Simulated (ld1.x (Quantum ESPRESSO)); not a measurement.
# Rb: generating and testing a TM potential

Task: generate the file, and judge it by its errors in other configurations, its logarithmic derivatives, its ghosts and its cutoff.

The numbers are computed with ld1.x (Quantum ESPRESSO) 7.5 (Wu–Cohen, scalar-relativistic, spin-unpolarised reference atom).

## (1) Starting point

The settings as typed:

```json
{"element": "rubidium (Rb, Z = 37)", "type": "norm-conserving Troullier–Martins (Kleinman–Bylander form)", "frozen core": "[Kr]", "valence charge": "1", "reference configuration": "5s1 5p0", "partial waves": "5s (bound): rc 3.00 bohr; 5p (bound, empty): rc 4.10 bohr; 4d channel at -0.1 Ry: rc 3.55 bohr", "local potential": "the d channel", "core correction": "not asked for"}
```

The outer shells as boxes (Hund's rule for the drawing; the calculation is spin-unpolarised):

```
[Kr] core
5s [↑ ]
5p [  ][  ][  ]
```

## (2) Generation

The input, Rb.in:

```
 &input
   title='Rb', zed=37., rel=1, dft='WC', iswitch=3,
   config='[Kr] 4d-2 5s1 5p0',
   nld=3, rlderiv=4.45, eminld=-2.0, emaxld=5.0, deld=0.02
 /
 &inputp
   pseudotype=2, tm=.true., lloc=2,
   nlcc=.false.,
   file_pseudopw='Rb.UPF', file_wfcaegen='ae.wfc', file_wfcncgen='nc.wfc', file_beta='beta', file_chi='chi'
 /
3
5S  1  0   1.00   0.00  3.00  3.00  0.0
5P  2  1   0.00   0.00  4.10  4.10  0.0
4D  3  2  -2.00  -0.10  3.55  3.55  0.0
 &test
   configts(1)='5s1 5p0'
 /
```

Run with:

```sh
$ ld1.x < Rb.in > Rb.out
```

The output, Rb.out (without the banner and most projector matrices):

```text
     Program LD1 v.7.5
     --------------------------- All-electron run ----------------------------

     Rb
     scalar relativistic calculation

     atomic number is 37.00
     dft =WC   lsd =0 sic =0 latt =0  beta=0.20 tr2=1.0E-14
     Exchange-correlation= WC
                           (   1   4  11   4   0   0   0)
     mesh =1219 r(mesh) = 100.89517 a.u. xmin = -7.00 dx = 0.01250
     1 Ry =  13.60569312 eV, c = 137.03599908

     n l     nl                  e(Ry)          e(Ha)          e(eV)
     1 0     1S 1( 2.00)     -1104.7527      -552.3763    -15030.9261
     2 0     2S 1( 2.00)      -147.5707       -73.7853     -2007.8010
     2 1     2P 1( 6.00)      -130.8609       -65.4304     -1780.4526
     3 0     3S 1( 2.00)       -21.8834       -10.9417      -297.7395
     3 1     3P 1( 6.00)       -16.5235        -8.2618      -224.8142
     4 0     4S 1( 2.00)        -2.3491        -1.1746       -31.9615
     4 1     4P 1( 6.00)        -1.1770        -0.5885       -16.0141
     3 2     3D 1(10.00)        -7.6470        -3.8235      -104.0425
     5 0     5S 1( 1.00)        -0.1603        -0.0801        -2.1804
     5 1     5P 1( 0.00)        -0.0534        -0.0267        -0.7261

     final scf error:  9.4E-15 reached in  38 iterations

     Etot =   -5961.285614 Ry,   -2980.642807 Ha,  -81107.422688 eV

     Ekin =    6105.256751 Ry,    3052.628376 Ha,   83066.249794 eV
     Encl =  -14368.112540 Ry,   -7184.056270 Ha, -195488.129975 eV
     Eh   =    2501.774603 Ry,    1250.887301 Ha,   34038.377510 eV
     Exc  =    -200.204429 Ry,    -100.102214 Ha,   -2723.920017 eV

     normalization and overlap integrals

     s(1S/1S) =  1.000000  <r> =   0.0403  <r2> =    0.0022  r(max) =   0.0264
     s(2S/2S) =  1.000000  <r> =   0.1779  <r2> =    0.0373  r(max) =   0.1498
     s(2P/2P) =  1.000000  <r> =   0.1551  <r2> =    0.0294  r(max) =   0.1196
     s(3S/3S) =  1.000000  <r> =   0.5109  <r2> =    0.2998  r(max) =   0.4500
     s(3P/3P) =  1.000000  <r> =   0.5190  <r2> =    0.3148  r(max) =   0.4444
     s(4S/4S) =  1.000000  <r> =   1.4542  <r2> =    2.4133  r(max) =   1.2543
     s(4P/4P) =  1.000000  <r> =   1.7234  <r2> =    3.4511  r(max) =   1.4213
     s(3D/3D) =  1.000000  <r> =   0.5255  <r2> =    0.3385  r(max) =   0.3922
     s(5S/5S) =  1.000000  <r> =   5.2918  <r2> =   32.1816  r(max) =   4.4888
     s(5P/5P) =  1.000000  <r> =   7.6163  <r2> =   67.2250  r(max) =   6.0592

     ------------------------ End of All-electron run ------------------------

     --------------------- Generating NC pseudopotential ---------------------

      Generating local pot.: lloc=2, matching radius rcloc =   3.5500

      Wfc   5S  rcut= 2.972  Using Troullier-Martins method

      Wfc   5P  rcut= 4.113  Using Troullier-Martins method

     ------------------- End of pseudopotential generation -------------------

     [... the all-electron block is printed once more ...]


     Computing logarithmic derivative in   4.46090
     Computing logarithmic derivative in   4.46090
     Computing the partial wave expansion
     R is outside the sphere for l=    0 j= 0.00
     R is outside the sphere for l=    1 j= 0.00
       no projector for channel:   2

     ---------------------- Testing the pseudopotential ----------------------

     Rb
     scalar relativistic calculation

     atomic number is 37.00   valence charge is  1.00
     dft =WC   lsd =0 sic =0 latt =0  beta=0.20 tr2=1.0E-14
     mesh =1219 r(mesh) = 100.89517 xmin = -7.00 dx = 0.01250

     n l     nl             e AE (Ry)        e PS (Ry)    De AE-PS (Ry)
     1 0     5S   1( 1.00)       -0.16026       -0.16026       -0.00000
     2 1     5P   1( 0.00)       -0.05336       -0.05336       -0.00000

     eps = 7.1E-15  iter =  5

     Etot =   -5961.285614 Ry,   -2980.642807 Ha,  -81107.422688 eV
     Etotps =    -0.283335 Ry,      -0.141668 Ha,      -3.854973 eV

     Ekin =       0.093370 Ry,       0.046685 Ha,       1.270357 eV
     Encl =      -0.522453 Ry,      -0.261226 Ha,      -7.108330 eV
     Ehrt =       0.170523 Ry,       0.085262 Ha,       2.320085 eV
     Ecxc =      -0.160584 Ry,      -0.080292 Ha,      -2.184853 eV
     Epseu=       0.135808 Ry,       0.067904 Ha,       1.847767 eV

     ---------------------- End of pseudopotential test ----------------------
```

It took 1.4 s on 1 thread, shared host. This counts the later configuration tests of the new file too.

Partial waves on a coarse radial grid (AE all-electron, PS pseudo):

```
r (bohr)    5s AE   5s PS    5p AE   5p PS
   0.205  -0.0043  0.0265   0.0123  0.0014
   0.410   0.1116  0.0512   0.0702  0.0056
   0.615  -0.0078  0.0726   0.0065  0.0122
   0.820  -0.1366  0.0897  -0.0700  0.0210
   1.025  -0.1943  0.1024  -0.1182  0.0314
   1.230  -0.1855  0.1121  -0.1347  0.0428
   1.435  -0.1330  0.1209  -0.1268  0.0548
   1.640  -0.0582  0.1318  -0.1025  0.0671
   1.845   0.0240  0.1480  -0.0686  0.0795
   2.050   0.1044  0.1724  -0.0300  0.0921
   2.255   0.1780  0.2067   0.0104  0.1053
   2.460   0.2424  0.2502   0.0503  0.1196
   2.665   0.2968  0.2977   0.0887  0.1355
   2.870   0.3416  0.3416   0.1249  0.1535
   3.075   0.3778  0.3778   0.1587  0.1739
   3.280   0.4064  0.4064   0.1900  0.1966
   3.485   0.4284  0.4284   0.2188  0.2209
   3.690   0.4449  0.4449   0.2454  0.2458
   3.895   0.4569  0.4569   0.2699  0.2699
   4.100   0.4652  0.4652   0.2925  0.2925
   4.305   0.4700  0.4700   0.3131  0.3131
   4.510   0.4716  0.4716   0.3315  0.3315
   4.715   0.4702  0.4702   0.3477  0.3477
   4.920   0.4659  0.4659   0.3615  0.3615
   5.125   0.4591  0.4591   0.3731  0.3731
   5.330   0.4501  0.4501   0.3823  0.3823
```

## (3) Testing the new file in other configurations

The input, Rb.test.in:

```
 &input
   title='Rb', zed=37., rel=1, dft='WC', iswitch=2,
   config='[Kr] 4d-2 5s1 5p0'
 /
 &test
   file_pseudo='Rb.UPF', nconf=3,
   configts(1)='5s1 5p0',
   configts(2)='5s0.5 5p0',
   configts(3)='5s0 5p1'
 /
```

Run with:

```sh
$ ld1.x < Rb.test.in > Rb.test.out
```

Rb.test.out, the pseudopotential blocks, each with the warnings that came before it, shortened:

```text
     ---------------------- Testing the pseudopotential ----------------------

     Rb
     scalar relativistic calculation

     atomic number is 37.00   valence charge is  1.00
     dft =WC   lsd =0 sic =0 latt =0  beta=0.20 tr2=1.0E-14
     mesh =1219 r(mesh) = 100.89517 xmin = -7.00 dx = 0.01250

     n l     nl             e AE (Ry)        e PS (Ry)    De AE-PS (Ry)
     1 0     5S   1( 1.00)       -0.16026       -0.16026       -0.00000
     2 1     5P   1( 0.00)       -0.05336       -0.05336       -0.00000

     eps = 8.3E-16  iter =  6

     Etot =   -5961.285614 Ry,   -2980.642807 Ha,  -81107.422688 eV
     Etotps =    -0.283335 Ry,      -0.141668 Ha,      -3.854974 eV

     Ekin =       0.093370 Ry,       0.046685 Ha,       1.270357 eV
     Encl =      -0.522453 Ry,      -0.261226 Ha,      -7.108330 eV
     Ehrt =       0.170523 Ry,       0.085262 Ha,       2.320085 eV
     Ecxc =      -0.160584 Ry,      -0.080292 Ha,      -2.184853 eV
     Epseu=       0.135808 Ry,       0.067904 Ha,       1.847767 eV

     ---------------------- End of pseudopotential test ----------------------

     ---------------------- Testing the pseudopotential ----------------------

     Rb
     [...]
     n l     nl             e AE (Ry)        e PS (Ry)    De AE-PS (Ry)
     1 0     5S   1( 0.50)       -0.28975       -0.29052        0.00078
     2 1     5P   1( 0.00)       -0.15616       -0.16175        0.00558  !

     eps = 3.6E-15  iter = 24

     Etot =   -5961.173596 Ry,   -2980.586798 Ha,  -81105.898595 eV
     Etotps =    -0.170608 Ry,      -0.085304 Ha,      -2.321244 eV
     dEtot_ae =       0.112019 Ry
     dEtot_ps =       0.112727 Ry,   Delta E=      -0.000708 Ry

     [...]
     ---------------------- End of pseudopotential test ----------------------

     Warning: convergence not achieved
     ---------------------- Testing the pseudopotential ----------------------

     Rb
     [...]
     n l     nl             e AE (Ry)        e PS (Ry)    De AE-PS (Ry)
     1 0     5S   1( 0.00)       -0.20531       -0.19492       -0.01039  !
     2 1     5P   1( 1.00)       -0.09672       -0.09437       -0.00234

     eps = 3.9E-05  iter =201

     Etot =   -5961.179168 Ry,   -2980.589584 Ha,  -81105.974412 eV
     Etotps =    -0.179823 Ry,      -0.089912 Ha,      -2.446620 eV
     dEtot_ae =       0.106446 Ry
     dEtot_ps =       0.103512 Ry,   Delta E=       0.002934 Ry

     [...]
     ---------------------- End of pseudopotential test ----------------------
```

1 test gave no usable energy difference (5s0 5p1).

Excitation and ionisation energies from 5s1 5p0, with the error of the potential.

```csv
valence configuration,charge,ΔE all-electron (eV),error AE − PS (meV)
5s0.5 5p0,+0.5,1.524,-9.6
```

## (4) Does it scatter like the atom?

Taken from the files of the generation run. The phase is arctan(r·u′/u) with u = r·R, unwrapped, with energies in Ry. A pole is an energy at which the radial function vanishes at the test radius. The pseudo phase is shifted by a multiple of π to meet the all-electron one at the reference energy. Levels narrower than the energy grid can be missing from the poles. The last column is the largest difference on the grid between −1 and +1 Ry.

| channel | radius (bohr) | reference (Ry) | poles AE | poles PS | window around the reference with phases within 0.05 rad (Ry) | largest difference near zero (rad) |
| --- | --- | --- | --- | --- | --- | --- |
| s | 4.46 | -0.16 | 0.54, 3.46 | -0.72, 0.56, 3.00 | -0.7 to 1.7 | 3.106 |
| p | 4.46 | -0.05 | -1.16, 1.08, 4.13 | 0.09, 1.26, 3.99 | -1.1 to 0.0 | 3.084 |
| d | 4.46 | -0.10 | 0.36, 2.23 | 0.37, 2.41 | below 0.8 | 0.078 |

Phases (rad) along the scan:

```csv
E (Ry),s AE,s PS,d AE,d PS
-2.00,1.400,4.539,1.414,1.414
-1.52,1.368,4.507,1.391,1.392
-1.04,1.309,4.444,1.355,1.355
-0.56,1.141,1.153,1.280,1.280
-0.08,-0.538,-0.536,0.887,0.887
0.40,-1.509,-1.503,-1.616,-1.605
0.88,-1.676,-1.668,-2.096,-2.018
1.36,-1.875,-1.865,-4.276,-4.111
1.84,-3.308,-3.540,-4.622,-4.582
2.32,-4.474,-4.537,-4.729,-4.698
2.80,-4.627,-4.676,-4.818,-4.774
3.28,-4.694,-4.759,-5.011,-4.875
3.76,-4.741,-4.890,-7.005,-5.283
4.24,-4.792,-6.550,-7.681,-7.477
4.72,-4.877,-7.690,-7.786,-7.731
```

## (5) Plane-wave convergence, by spherical Bessel functions

A separate test, outside the generator: the pseudo-atom's Hamiltonian at the reference potential is diagonalised in spherical Bessel functions j_l(qr) that vanish at 20 bohr, with q² up to the cutoff.

All-electron valence levels (Ry): 5s -0.1603, 5p -0.0534. The lowest levels of each channel (Ry) by cutoff; the last column sums, over occupied levels, occupation times the distance from the level at 400 Ry. A positive value at high cutoff is not a bound level.

```csv
cutoff (Ry),s #1,s #2,p #1,d #1,f #1,Σ f·Δε (mRy)
6,-0.4883,-0.1552,-0.0528,0.0097,0.0818,5.0
8,-0.7054,-0.1596,-0.0528,0.0069,0.0818,0.7
10,-0.7333,-0.1598,-0.0529,0.0060,0.0818,0.5
12,-0.7355,-0.1598,-0.0529,0.0057,0.0818,0.4
400,-0.7383,-0.1603,-0.0529,0.0056,0.0818,0.0
```

The sum stays within 10 mRy from 6 Ry or less and within 1 mRy from 8 Ry. The sum leaves out empty levels, which can need more. Ghost test: ghost state, bound below the all-electron valence or empty levels of the same l: s at -10.0 eV.

## (6) What came out

| quantity | value |
| --- | --- |
| cutoffs for 10 and 1 mRy, occupied levels | 6 Ry or less and 8 Ry |
| bound ghosts | s at -10.05 eV |
| largest test error (AE − PS) | -9.6 meV, for 5s0.5 5p0 (1 test unsolved) |
| largest phase difference near zero energy, channels read | 3.106 rad |

In words: It has a bound ghost (s), a state that the atom doesn't have, and that rules the file out. The worst unpolarised test, 5s0.5 5p0, is off by 9.6 meV on 1.5 eV; by total energies transferability rates as good where solved. Atomic tests can pass in spite of a ghost, since they solve only for the levels asked. Of the tests 1 gave no usable energy difference, which is a warning in itself. By its cutoff, 6 Ry or less for the looser tolerance, it is soft on the atom at that tolerance. Near zero energy the largest phase difference among the channels read is 3.11 rad, in the s channel. A step near π is an extra or missing state, not a misfit of shape. The pseudo curves have poles with no partner nearby in the atom's: s at -0.72 Ry, p at 0.09 Ry. At positive energy that is a spurious or a displaced resonance. All of this concerns the isolated atom, not yet a solid.
